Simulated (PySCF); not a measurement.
# C2H8BNS (SMILES CCB(N)S): levels of theory compared

Wanted: a comparison of 6 runs (HF/STO-3G, HF/def2-SVP, B3LYP/6-31G*, CAM-B3LYP/def2-SVP, PBE0/def2-SVP, MP2/6-311+G**) of C2H8BNS. Input form: a Python script.

Program for the calculation: PySCF 2.14.0.

## Step 1: The structure to begin with

The species is C2H8BNS (13 atoms), meant as a singlet with charge 0. SMILES: `CCB(N)S`. The coordinates come from a PBE0-D4/def2-TZVP relaxation. This is one conformer, not always the lowest.

Bond lengths: C1–C2 1.524 Å, C2–B3 1.577 Å, B3–N4 1.396 Å, B3–S5 1.831 Å, C1–H6 1.092 Å, C1–H7 1.094 Å, C1–H8 1.094 Å, C2–H9 1.097 Å, C2–H10 1.097 Å, N4–H11 1.005 Å, N4–H12 1.005 Å, S5–H13 1.341 Å. Some angles: C1–C2–B3 115.9°, C2–B3–N4 121.8°, C2–B3–S5 121.0°, N4–B3–S5 117.1°, C1–C2–H9 109.8°, C1–C2–H10 109.8°, B3–C2–H9 108.1°, B3–C2–H10 108.0°, C2–C1–H6 111.8°, C2–C1–H7 111.5°.

## Step 2: Energy and gradient at HF/STO-3G (run 1)

File mol.xyz:

```xyz
13
C2H8BNS
C     -1.424100    -0.822600     0.098800
C     -0.461500     0.046400    -0.700900
B      0.870900     0.456700     0.036900
N      1.148200     0.042700     1.341400
S      2.124700     1.502800    -0.791600
H     -2.321700    -1.066900    -0.473800
H     -0.961300    -1.770400     0.389700
H     -1.753400    -0.319500     1.012700
H     -0.969100     0.964300    -1.022200
H     -0.190200    -0.461900    -1.634500
H      0.509900    -0.532500     1.862900
H      1.984100     0.282400     1.845000
H      1.463800     1.643600    -1.949500
```

File input.py:

```python
import pyscf.grad
from pyscf import gto, scf

molecule = gto.M(
    atom='mol.xyz',
    max_memory=1860,
    verbose=3,
    basis='sto-3g',
)

mf = scf.RHF(molecule)
mf.conv_tol = 1e-10
mf.kernel()
if not mf.converged:
    mf = mf.newton().run(mf.mo_coeff, mf.mo_occ)

e_final = mf.e_tot
print('E = %.10f Eh' % e_final)
grad = mf.Gradients().kernel()
mf.analyze()
```

On the command line:

```bash
$ OMP_NUM_THREADS=1 python input.py
```

The log of the run:

```text
converged SCF energy = -550.848138033943
[... 11 lines left out ...]
MO #2   energy= -15.3173648478616  occ= 2
[... 6 lines left out ...]
MO #9   energy= -6.24240263774994  occ= 2
[... 6 lines left out ...]
MO #16  energy= -0.567470604961452 occ= 2
[... 6 lines left out ...]
MO #23  energy= -0.32198825812261  occ= 2
[... 6 lines left out ...]
MO #30  energy= 0.652854017971283  occ= 0
[... 6 lines left out ...]
MO #37  energy= 0.960419385508926  occ= 0
[... 14 lines left out ...]
Dipole moment(X, Y, Z, Debye): -0.60469, -0.72292,  0.90532
```

It took 9.7 s on 1 thread of Intel Xeon at 2.50GHz (Skylake/Cascade Lake), shared host; peak memory 0.12 GiB.

## Step 3: Energy and gradient at HF/def2-SVP (run 2)

File input.xyz:

```xyz
13

C     -1.424100    -0.822600     0.098800
C     -0.461500     0.046400    -0.700900
B      0.870900     0.456700     0.036900
N      1.148200     0.042700     1.341400
S      2.124700     1.502800    -0.791600
H     -2.321700    -1.066900    -0.473800
H     -0.961300    -1.770400     0.389700
H     -1.753400    -0.319500     1.012700
H     -0.969100     0.964300    -1.022200
H     -0.190200    -0.461900    -1.634500
H      0.509900    -0.532500     1.862900
H      1.984100     0.282400     1.845000
H      1.463800     1.643600    -1.949500
```

File job.py:

```python
import pyscf.grad
from pyscf import gto

molecule = gto.M(
    atom='input.xyz',
    basis='def2-svp',
    verbose=4,
    charge=0,
    spin=0,
    max_memory=1860,
)

hf = molecule.RHF()
hf.conv_tol = 1e-10
hf.kernel()
if not hf.converged:
    hf = hf.newton().run(hf.mo_coeff, hf.mo_occ)

energy = hf.e_tot
print('E = %.10f Eh' % energy)
grad = hf.Gradients().kernel()
hf.analyze()
```

On the command line:

```bash
$ OMP_NUM_THREADS=1 python job.py
```

The log of the run:

```text
PySCF version 2.14.0

[... 99 lines left out ...]
MO #9   energy= -6.61442303640956  occ= 2
[... 20 lines left out ...]
MO #30  energy= 0.24434368710565   occ= 0
[... 20 lines left out ...]
MO #51  energy= 0.883395553093844  occ= 0
[... 20 lines left out ...]
MO #72  energy= 1.46569538171775   occ= 0
[... 20 lines left out ...]
MO #93  energy= 2.25796961480627   occ= 0
[... 20 lines left out ...]
MO #114 energy= 3.80907101097769   occ= 0
[... 130 lines left out ...]
Dipole moment(X, Y, Z, Debye): -1.16866, -1.07601,  1.00798
```

Run time: 41 s. Hardware: 1 thread of Intel Xeon at 2.50GHz (Skylake/Cascade Lake), shared host; peak memory 0.28 GiB.

Runs 3 to 5 aren't shown in full; the table further down has their settings and results.

## Step 4: Energy and forces at MP2/6-311+G(d,p) (run 6)

File input.py:

```python
from pyscf import gto, mp

mol = gto.Mole()
mol.atom = '''
C     -2.691159    -1.554489     0.186705
C     -0.872109     0.087683    -1.324509
B      1.645762     0.863038     0.069731
N      2.169784     0.080691     2.534879
S      4.015101     2.839880    -1.495907
H     -4.387377    -2.016149    -0.895352
H     -1.816594    -3.345571     0.736426
H     -3.313446    -0.603767     1.913726
H     -1.831334     1.822263    -1.931678
H     -0.359426    -0.872864    -3.088757
H      0.963571    -1.006279     3.520371
H      3.749406     0.533659     3.486545
H      2.766181     3.105954    -3.684021
'''
mol.basis = '6-311+g**'
mol.spin = 0
mol.unit = 'bohr'
mol.verbose = 4
mol.max_memory = 1860
mol.build()

mf = mol.RHF()
mf.conv_tol = 1e-10
mf.kernel()
if not mf.converged:
    mf = mf.newton().run(mf.mo_coeff, mf.mo_occ)

pt = mp.MP2(mf, frozen=9).run()
energy = pt.e_tot
print('Final energy', energy)
grad = pt.nuc_grad_method().kernel()
mf.analyze()
```

On the command line:

```bash
$ OMP_NUM_THREADS=1 python input.py
```

The log of the run:

```text
PySCF version 2.14.0

[... 111 lines left out ...]
MO #16  energy= -0.60693142887384  occ= 2
[... 29 lines left out ...]
MO #46  energy= 0.275432902325127  occ= 0
[... 29 lines left out ...]
MO #76  energy= 0.909774320542178  occ= 0
[... 29 lines left out ...]
MO #106 energy= 1.89155855958604   occ= 0
[... 29 lines left out ...]
MO #136 energy= 2.91858159006517   occ= 0
[... 29 lines left out ...]
MO #166 energy= 192.500161454174   occ= 0
[... 182 lines left out ...]
Dipole moment(X, Y, Z, Debye): -1.32853, -1.10371,  0.87044
```

It took 5.2 min on 1 thread of Intel Xeon at 2.50GHz (Skylake/Cascade Lake), shared host; peak memory 1.9 GiB.

## Step 5: The series

| run | level | Cartesian functions | integration grid | energy (Eh) | dipole moment (D) of the reference | HOMO energy (eV) | LUMO energy (eV) | wall time |
| --- | --- | --- | --- | --- | --- | --- | --- | --- |
| 1 | HF/STO-3G | no | – | -550.848138 | 1.31 | -6.94 | 9.40 | 9.7 s |
| 2 | HF/def2-SVP | no | – | -556.908077 | 1.88 | -9.70 | 4.31 | 41 s |
| 3 | B3LYP/6-31G* (Cartesian functions) | yes | 5 | -558.904876 | 2.03 | -6.51 | 1.10 | 1.8 min |
| 4 | CAM-B3LYP/def2-SVP | no | 5 | -558.581178 | 1.76 | -8.05 | 2.15 | 3.4 min |
| 5 | PBE0/def2-SVP | no | 5 | -558.333215 | 1.81 | -6.78 | 1.16 | 3 min |
| 6 | MP2/6-311+G** | no | – | -557.913673 | 1.93 | -9.84 | 1.36 | 5.2 min |

## Step 6: Results

| quantity | value |
| --- | --- |
| run 6: total energy | -557.91367 Eh |
| run 6: dipole moment (Hartree–Fock density) | 1.93 D |
| run 6: HOMO energy (Hartree–Fock orbitals) | -9.84 eV |
| run 6: LUMO energy (Hartree–Fock orbitals) | 1.36 eV |
| run 6: HOMO–LUMO gap (Hartree–Fock orbitals) | 11.20 eV |
| run 6: correlation energy (9 core orbitals frozen) | -716.2 mEh |
| run 6: largest force on an atom | 0.319 eV/Å |

**Reading.** Over runs 1, 2, 3, 4, 5 the dipole moment (its size) runs from 1.31 D (HF/STO-3G) to 2.03 D (B3LYP/6-31G*). The two ends differ in method and basis. Over runs 1, 2, 3, 4, 5 the HOMO–LUMO gap runs from 7.60 eV (B3LYP/6-31G*) to 16.35 eV (HF/STO-3G). Totals of different functionals can't be ranked against each other. In run 1 the basis is minimal, so the values are rough. All runs together took 14 min, the longest 5.2 min.
